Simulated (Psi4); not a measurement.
# C6H12S (cyclohexanethiol): TPSSh/def2-SVP

We compute a single-point energy of C6H12S (cyclohexanethiol). The job is set up through a Python script.

The results are computed with Psi4 1.11.

## (1) The system as given

C6H12S has 19 atoms, charge 0, and is taken as a singlet. As SMILES, `SC1CCCCC1`. Geometry: relaxed at PBE0-D4/def2-TZVP. This is one conformer, not always the lowest.

Some bond lengths: S1–C2 1.816 Å, C2–C3 1.522 Å, C3–C4 1.524 Å, C4–C5 1.522 Å, C5–C6 1.522 Å, C2–C7 1.522 Å, C6–C7 1.524 Å, S1–H8 1.344 Å, C2–H9 1.097 Å, C3–H10 1.097 Å, C3–H11 1.093 Å, C4–H12 1.097 Å, C4–H13 1.094 Å, C5–H14 1.097 Å, C5–H15 1.094 Å, C6–H16 1.097 Å. Some angles: S1–C2–C3 112.5°, S1–C2–C7 112.5°, C3–C2–C7 111.4°, C2–C3–C4 111.3°, C3–C4–C5 111.5°, C4–C5–C6 111.1°, C5–C6–C7 111.5°, C2–C7–C6 111.3°, S1–C2–H9 102.7°, C3–C2–H9 108.6°.

## (2) A single-point energy at TPSSh/def2-SVP

File c6h12s.xyz:

```xyz
19
C6H12S
S      2.960370     0.526940     0.193200
C      1.220080     0.324220    -0.285030
C      0.758600    -1.123850    -0.204520
C     -0.686310    -1.270480    -0.667020
C     -1.616680    -0.351310     0.110940
C     -1.152800     1.095600     0.027580
C      0.291240     1.246630     0.491370
H      2.812950     0.124010     1.466750
H      1.222310     0.633730    -1.337860
H      0.844960    -1.460120     0.836580
H      1.424820    -1.757880    -0.794250
H     -0.748730    -1.028200    -1.735360
H     -1.003820    -2.312490    -0.566840
H     -1.635940    -0.663840     1.162610
H     -2.641330    -0.444280    -0.260500
H     -1.235910     1.442840    -1.009950
H     -1.803270     1.742410     0.623540
H      0.360900     0.995090     1.557340
H      0.628540     2.280970     0.391410
```

File job.py:

```python
import psi4

psi4.set_memory('2200 MB')
psi4.set_num_threads(1)
psi4.core.set_output_file('output.dat', False)

with open('c6h12s.xyz') as f:
    atoms = ''.join(f.readlines()[2:])
geom = psi4.geometry('0 1\n' + atoms + 'symmetry c1')

psi4.set_options({
    'reference': 'rks',
    'puream': True,
    'e_convergence': 1e-09,
    'd_convergence': 1e-08,
    'scf_type': 'direct',
    'dft_radial_points': 99,
    'dft_spherical_points': 590,
})

e_tot, wfn = psi4.energy('tpssh/def2-SVP', return_wfn=True)
psi4.oeprop(wfn, 'WIBERG_LOWDIN_INDICES', 'LOWDIN_CHARGES', 'MAYER_INDICES')
print('E =', round(e_tot, 9))
```

Started as:

```sh
$ python job.py
```

output.dat:

```text
[...]
  Running in c1 symmetry.
[...]
  Nuclear repulsion =  385.658289368280975
[...]
  Multiplicity = 1
[...]
  Nalpha       = 32
  Nbeta        = 32
[...]
    Number of basis functions: 162
[...]
   @DF-RKS iter   1:  -633.21030198694632    3.32999e-01   6.39230e-03 DIIS/ADIIS
[...]
   @RKS iter  17:  -633.81898706957929   -1.15961e-11   3.44640e-09 DIIS
[...]
    Orbital Energies [Eh]
    ---------------------
    Doubly Occupied:
       1A    -88.682689     2A    -10.153276     3A    -10.124056
       4A    -10.124047     5A    -10.122366     6A    -10.122358
       7A    -10.121165     8A     -7.849956     9A     -5.807110
      10A     -5.803098    11A     -5.795538    12A     -0.822013
      13A     -0.751367    14A     -0.722005    15A     -0.667386
      16A     -0.591498    17A     -0.572979    18A     -0.541104
      19A     -0.469809    20A     -0.434155    21A     -0.428099
      22A     -0.417797    23A     -0.385551    24A     -0.375362
      25A     -0.369074    26A     -0.338843    27A     -0.333224
      28A     -0.328180    29A     -0.308577    30A     -0.294931
      31A     -0.282322    32A     -0.215843
[...]
  @RKS Final Energy:  -633.81898706957929
   => Energetics <=
    Nuclear Repulsion Energy =            385.6582893682809754
    One-Electron Energy =               -1631.3780834292065265
    Two-Electron Energy =                 668.7106919267390595
    DFT Exchange-Correlation Energy =     -56.8098849353927875
    Empirical Dispersion Energy =           0.0000000000000000
    VV10 Nonlocal Energy =                  0.0000000000000000
    Total Energy =                       -633.8189870695792933
[...]
 Multipole Moments:
 ------------------------------------------------------------------------------------
     Multipole            Electronic (a.u.)      Nuclear  (a.u.)        Total (a.u.)
 ------------------------------------------------------------------------------------
 L = 1.  Multiply by 2.5417464519 to convert [e a0] to [Debye]
 Dipole X            :          8.5425926           -9.2245171           -0.6819245
 Dipole Y            :          1.7323427           -1.9064457           -0.1741031
 Dipole Z            :         -0.1638923            0.2989734            0.1350811
 Magnitude           :                                                    0.7166448
[...]
```

Standard output:

```text
E = -633.81898707
```

Wall time 3 min (1 thread of Intel Xeon 6975P-C (Granite Rapids), shared host); peak memory 1.8 GiB.

## (3) Results

At TPSSh/def2-SVP:

```
     quantity          value
 total energy  -633.81899 Eh
dipole moment         1.82 D
  HOMO energy       -5.87 eV
  LUMO energy        0.69 eV
HOMO–LUMO gap        6.57 eV
```
